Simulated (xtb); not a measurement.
# C2H3ClGeNO (SMILES [CH3][Ge]([Cl])[N]=C=O) at GFN2-xTB

We compute a structure relaxation of C2H3ClGeNO. 

The calculation is run with xtb 6.7.1 later snapshot.

1 further run of the same task is left out (set aside as unsound or not needed).

## Step 1: The structure to begin with

The species is C2H3ClGeNO (9 atoms), meant as a doublet with charge 0. SMILES: `[CH3][Ge]([Cl])[N]=C=O`. Geometry: a rough force-field guess. This is one conformer, not always the lowest. The run starts from this shape.

Bond lengths: C1–Ge2 1.884 Å, Ge2–Cl3 2.155 Å, Ge2–N4 1.897 Å, N4–C5 1.202 Å, C5–O6 1.254 Å, C1–H7 1.127 Å, C1–H8 1.146 Å, C1–H9 1.108 Å. Some angles: C1–Ge2–Cl3 108.6°, C1–Ge2–N4 109.3°, Cl3–Ge2–N4 108.4°, Ge2–N4–C5 121.2°, N4–C5–O6 179.1°, Ge2–C1–H7 111.6°, Ge2–C1–H8 113.0°, Ge2–C1–H9 112.9°, H7–C1–H8 107.3°, H7–C1–H9 104.8°.

## Step 2: A structure relaxation at GFN2-xTB

.CHRG

```
0
```

.UHF

```
1
```

coord

```
$coord
     -2.089848121224      1.157079306108     -1.100765467595  c
     -0.665372568481     -2.079076682313     -0.684458802339  ge
      2.042038050271     -2.700985549928     -3.661533339075  cl
      1.055601013216     -2.220239223823      2.457021907238  n
      2.690781028855     -0.729056338881      2.972350221424  c
      4.412888446226      0.801243876841      3.530386346026  o
     -3.541157784936      1.573196998751      0.400055020583  h
     -0.618318387978      2.745205141244     -1.033302244945  h
     -3.119370913920      1.365516097655     -2.912067958048  h
$end
```

On the command line:

```
xtb -o tight --gfn 2 -- coord > out.txt
```

What it wrote:

```text
* xtb version 6.7.1
   ID    Z sym.   atoms
    1    6 c      1, 5
    2   32 ge     2
    3   17 cl     3
    4    7 n      4
    5    8 o      6
    6    1 h      7-9

           -------------------------------------------------
          |                Calculation Setup                |
           -------------------------------------------------

          program call               : xtb -o tight --gfn 2 -- coord
          coordinate file            : coord
          omp threads                :                     1

           -------------------------------------------------
          |                 G F N 2 - x T B                 |
           -------------------------------------------------

      * Hamiltonian:
        H0-scaling (s, p, d)           1.850000    2.230000    2.230000
        zeta-weighting                 0.500000
      * Dispersion:
        s8                             2.700000
        a1                             0.520000
        a2                             5.000000
        s9                             5.000000
      * Repulsion:
        kExp                           1.500000    1.000000
        rExp                           1.000000
      * Coulomb:
        alpha                          2.000000
        third order                    shell-resolved
        anisotropic                    true
        a3                             3.000000
        a5                             4.000000
        cn-shift                       1.200000
        cn-exp                         4.000000
        max-rad                        5.000000

          ...................................................
          :                      SETUP                      :
          :.................................................:
          :  # basis functions                  39          :
          :  # atomic orbitals                  37          :
          :  # shells                           17          :
          :  # electrons                        33          :
          :  max. iterations                   250          :
          :  Hamiltonian                  GFN2-xTB          :
          :  restarted?                      false          :
          :  GBSA solvation                  false          :
          :  PC potential                    false          :
          :  electronic temp.          300.0000000     K    :
          :  accuracy                    1.0000000          :
          :  -> integral cutoff          0.2500000E+02      :
          :  -> integral neglect         0.1000000E-07      :
          :  -> SCF convergence          0.1000000E-05 Eh   :
          :  -> wf. convergence          0.1000000E-03 e    :
          :  Broyden damping             0.4000000          :
          :  net charge                          0          :
          :  unpaired electrons                  1          :
          ...................................................

 iter      E             dE          RMSdq      gap      omega  full diag
   1    -18.4229578 -0.184230E+02  0.843E+00    4.70       0.0  T
   2    -17.3010584  0.112190E+01  0.102E+01    0.35       1.0  T
   3    -19.4318196 -0.213076E+01  0.449E+00    3.98       1.0  T
[... 12 lines of this table left out ...]
  16    -19.4516110 -0.114768E-08  0.384E-04    3.81      86.8  T

   *** convergence criteria satisfied after 16 iterations ***

         #    Occupation            Energy/Eh            Energy/eV
      -------------------------------------------------------------
         1        2.0000           -1.0638080             -28.9477
       ...           ...                  ...                  ...
        11        2.0000           -0.5033772             -13.6976
        12        2.0000           -0.4780109             -13.0073
        13        2.0000           -0.4588178             -12.4851
[... 8 lines of this table left out ...]
        22                         -0.0694790              -1.8906
       ...                                ...                  ...
        37                          1.0330407              28.1105
      -------------------------------------------------------------
                  HL-Gap            0.1401405 Eh            3.8134 eV
             Fermi-level           -0.3559104 Eh           -9.6848 eV

 SCC (total)                   0 d,  0 h,  0 min,  0.012 sec
 SCC setup                      ...        0 min,  0.000 sec (  0.975%)
 Dispersion                     ...        0 min,  0.000 sec (  0.609%)
 classical contributions        ...        0 min,  0.000 sec (  0.079%)
 integral evaluation            ...        0 min,  0.001 sec ( 11.329%)
 iterations                     ...        0 min,  0.008 sec ( 63.705%)
 molecular gradient             ...        0 min,  0.003 sec ( 21.773%)
 printout                       ...        0 min,  0.000 sec (  1.402%)

[... 3 lines left out ...]
         :: total energy             -19.301079903688 Eh    ::
[... 33 lines left out ...]
          :   grad. convergence          0.8000000E-03 Eh/α :
[... 43 lines left out ...]
 * total energy  :   -19.3256069 Eh     change       -0.2452701E-01 Eh
[... 33 lines left out ...]
 * total energy  :   -19.3296405 Eh     change       -0.5287766E-02 Eh
[... 33 lines left out ...]
 * total energy  :   -19.3316109 Eh     change       -0.1624796E-02 Eh
[... 33 lines left out ...]
 * total energy  :   -19.3328537 Eh     change       -0.7872730E-03 Eh
[... 33 lines left out ...]
 * total energy  :   -19.3342240 Eh     change       -0.6882610E-03 Eh
[... 33 lines left out ...]
 * total energy  :   -19.3353428 Eh     change       -0.9556364E-03 Eh
[... 33 lines left out ...]
 * total energy  :   -19.3358602 Eh     change       -0.6403027E-04 Eh
[... 33 lines left out ...]
 * total energy  :   -19.3365852 Eh     change       -0.2326519E-03 Eh
[... 33 lines left out ...]
 * total energy  :   -19.3371657 Eh     change       -0.5003567E-03 Eh
[... 33 lines left out ...]
 * total energy  :   -19.3374046 Eh     change       -0.5384593E-04 Eh
[... 44 lines left out ...]
 * total energy  :   -19.3372459 Eh     change        0.4255076E-03 Eh
[... 33 lines left out ...]
 * total energy  :   -19.3378800 Eh     change       -0.7048963E-04 Eh
[... 33 lines left out ...]
 * total energy  :   -19.3380020 Eh     change       -0.4619885E-04 Eh
[... 35 lines left out ...]
 * total energy  :   -19.3380404 Eh     change       -0.1514611E-04 Eh
[... 37 lines left out ...]
 * total energy  :   -19.3380785 Eh     change       -0.2188232E-04 Eh
[... 35 lines left out ...]
 * total energy  :   -19.3381006 Eh     change        0.2673871E-05 Eh
[... 37 lines left out ...]
 * total energy  :   -19.3381100 Eh     change       -0.1651266E-05 Eh
[... 35 lines left out ...]
 * total energy  :   -19.3381136 Eh     change       -0.2258479E-05 Eh
[... 37 lines left out ...]
 * total energy  :   -19.3381178 Eh     change       -0.1823634E-05 Eh
[... 21 lines left out ...]
   *** GEOMETRY OPTIMIZATION CONVERGED AFTER 39 ITERATIONS ***
[... 18 lines left out ...]
 final structure:
[... 53 lines left out ...]
          :  -> SCF convergence          0.1000000E-05 Eh   :
[... 11 lines left out ...]
   *** convergence criteria satisfied after 3 iterations ***
[... 16 lines left out ...]
 SCC (total)                   0 d,  0 h,  0 min,  0.006 sec
 SCC setup                      ...        0 min,  0.000 sec (  1.184%)
 Dispersion                     ...        0 min,  0.000 sec (  0.535%)
 classical contributions        ...        0 min,  0.000 sec (  0.149%)
 integral evaluation            ...        0 min,  0.001 sec ( 20.479%)
 iterations                     ...        0 min,  0.002 sec ( 31.819%)
 molecular gradient             ...        0 min,  0.003 sec ( 42.780%)
 printout                       ...        0 min,  0.000 sec (  2.758%)

         :::::::::::::::::::::::::::::::::::::::::::::::::::::
         ::                     SUMMARY                     ::
         :::::::::::::::::::::::::::::::::::::::::::::::::::::
         :: total energy             -19.338118562697 Eh    ::
         :: gradient norm              0.000249099208 Eh/a0 ::
         :: HOMO-LUMO gap              4.698828324176 eV    ::
         ::.................................................::
         :: SCC energy               -19.529547230895 Eh    ::
         :: -> isotropic ES            0.016906843012 Eh    ::
         :: -> anisotropic ES          0.003826431058 Eh    ::
         :: -> anisotropic XC          0.006773033491 Eh    ::
         :: -> dispersion             -0.006450154874 Eh    ::
         :: repulsion energy           0.191428668198 Eh    ::
         :: add. restraining           0.000000000000 Eh    ::
         :: total charge               0.000000000000 e     ::
         :::::::::::::::::::::::::::::::::::::::::::::::::::::

           -------------------------------------------------
          |                Property Printout                |
           -------------------------------------------------

    * Orbital Energies and Occupations

         #    Occupation            Energy/Eh            Energy/eV
      -------------------------------------------------------------
         1        2.0000           -1.0526630             -28.6444
       ...           ...                  ...                  ...
         5        2.0000           -0.6050874             -16.4653
         6        2.0000           -0.5809426             -15.8083
         7        2.0000           -0.5782365             -15.7346
[... 20 lines of this table left out ...]
        28                          0.0770241               2.0959
       ...                                ...                  ...
        37                          1.3217753              35.9673
      -------------------------------------------------------------
                  HL-Gap            0.1726788 Eh            4.6988 eV
             Fermi-level           -0.3455663 Eh           -9.4033 eV

     #   Z          covCN         q      C6AA      α(0)
     1   6          3.633    -0.144    23.728     7.011
     2  32          2.512     0.303   216.963    28.936
     3  17          0.813    -0.161   104.101    15.608
[... 5 lines of this table left out ...]
     9   1          0.925     0.070     2.088     2.260

 Mol. C6AA /au·bohr⁶  :       2328.183618
 Mol. C8AA /au·bohr⁸  :     100130.109678
 Mol. α(0) /au        :         79.845508

Wiberg/Mayer (AO) data.
largest (>0.10) Wiberg bond orders for each atom

 ---------------------------------------------------------------------------
     #   Z sym  total        # sym  WBO       # sym  WBO       # sym  WBO
 ---------------------------------------------------------------------------
     1   6      3.903 --     9      0.967     7      0.965     8      0.954
                             2      0.816     3      0.111
     2  32      3.128 --     3      1.158     4      0.960     1      0.816
[... 6 lines of this table left out ...]
     9   1      0.995 --     1      0.967
 ---------------------------------------------------------------------------

Topologies differ in total number of bonds
Writing topology from bond orders to xtbtopo.mol

molecular dipole:
                 x           y           z       tot (Debye)
 q only:       -1.473       0.181      -0.460
   full:       -1.438       0.198      -0.306       3.770
molecular quadrupole (traceless):
                xx          xy          yy          xz          yz          zz
 q only:       -0.622       1.525       5.013      -3.245      -1.629      -4.392
  q+dip:        0.070       1.291       4.955      -3.324      -2.536      -5.024
   full:       -0.340       1.386       5.874      -3.825      -2.996      -5.534

           -------------------------------------------------
          |                Geometry Summary                 |
           -------------------------------------------------

      molecular mass/u    :      165.1318899
   center of mass at/Å    :        0.4274969      -0.7861899      -0.1555472
  moments of inertia/u·Å² :        0.1761770E+03   0.4229753E+03   0.5366229E+03
rotational constants/cm⁻¹ :        0.9568575E-01   0.3985488E-01   0.3141430E-01

 * 6 selected distances

     #   Z          #   Z                                           value/Å
     2  32          3  17                                         2.1614182 (max)
     4   7          5   6                                         1.1923055
     5   6          6   8                                         1.1572303
     1   6          7   1                                         1.0830578 (min)
     1   6          8   1                                         1.0844478
     1   6          9   1                                         1.0836647

 * 4 distinct bonds (by element types)

   Z      Z             #   av. dist./Å        max./Å        min./Å
   1 H    6 C           3     1.0837234     1.0844478     1.0830578
   6 C    7 N           1     1.1923055     1.1923055     1.1923055
   6 C    8 O           1     1.1572303     1.1572303     1.1572303
  17 Cl  32 Ge          1     2.1614182     2.1614182     2.1614182

optimized geometry written to: xtbopt.coord

           -------------------------------------------------
          | TOTAL ENERGY              -19.338118562697 Eh   |
          | GRADIENT NORM               0.000249099208 Eh/α |
          | HOMO-LUMO GAP               4.698828324176 eV   |
           -------------------------------------------------

------------------------------------------------------------------------
------------------------------------------------------------------------
 total:
 * wall-time:     0 d,  0 h,  0 min,  0.362 sec
 *  cpu-time:     0 d,  0 h,  0 min,  0.361 sec
 * ratio c/w:     1.000 speedup
 SCF:
 * wall-time:     0 d,  0 h,  0 min,  0.012 sec
 *  cpu-time:     0 d,  0 h,  0 min,  0.012 sec
 * ratio c/w:     1.000 speedup
 ANC optimizer:
 * wall-time:     0 d,  0 h,  0 min,  0.339 sec
 *  cpu-time:     0 d,  0 h,  0 min,  0.339 sec
 * ratio c/w:     1.000 speedup
```

Standard error:

```text
normal termination of xtb
```

It took 0.38 s on 1 thread of Arm Neoverse N1, shared host.

Steps, from the record of the run:

```
step  energy from the first frame kept (eV)
   0                                 0.0000
   2                                -0.6333
   4                                -0.7866
   6                                -0.8432
   8                                -0.8832
  10                                -0.9063
  12                                -0.9447
  14                                -0.9598
  16                                -0.9683
  18                                -0.9870
  20                                -0.9957
  22                                -0.9995
  24                                -1.0034
  26                                -1.0053
  28                                -1.0062
  30                                -1.0075
  32                                -1.0076
  34                                -1.0077
  36                                -1.0078
  38                                -1.0079
```

After the run. Bond lengths: C1–Ge2 2.075 Å, Ge2–Cl3 2.161 Å, Ge2–N4 1.858 Å, N4–C5 1.192 Å, C5–O6 1.157 Å, C1–H7 1.083 Å, C1–H8 1.084 Å, C1–H9 1.084 Å. Some angles: C1–Ge2–Cl3 105.1°, C1–Ge2–N4 98.3°, Cl3–Ge2–N4 101.1°, Ge2–N4–C5 153.3°, N4–C5–O6 175.9°, Ge2–C1–H7 109.4°, Ge2–C1–H8 105.0°, Ge2–C1–H9 109.1°, H7–C1–H8 111.0°, H7–C1–H9 111.0°.

## Step 3: Results

Level: GFN2-xTB.

```
                      quantity          value
       total energy at the end   -19.33812 Eh
                 dipole moment         3.77 D
   HOMO energy (partly filled)      -10.18 eV
                   LUMO energy       -5.48 eV
             dispersion energy  -16.93 kJ/mol
mean polarisability (D4 model)     79.8 bohr³
```

At the final geometry: Bond lengths: C1–Ge2 2.075 Å, Ge2–Cl3 2.161 Å, Ge2–N4 1.858 Å, N4–C5 1.192 Å, C5–O6 1.157 Å, C1–H7 1.083 Å, C1–H8 1.084 Å, C1–H9 1.084 Å. Some angles: C1–Ge2–Cl3 105.1°, C1–Ge2–N4 98.3°, Cl3–Ge2–N4 101.1°, Ge2–N4–C5 153.3°, N4–C5–O6 175.9°, Ge2–C1–H7 109.4°, Ge2–C1–H8 105.0°, Ge2–C1–H9 109.1°, H7–C1–H8 111.0°, H7–C1–H9 111.0°. The optimisation took 39 steps and changed the energy by -1.008 eV. Mulliken charges run from -0.28 on N4 to +0.33 on C5.
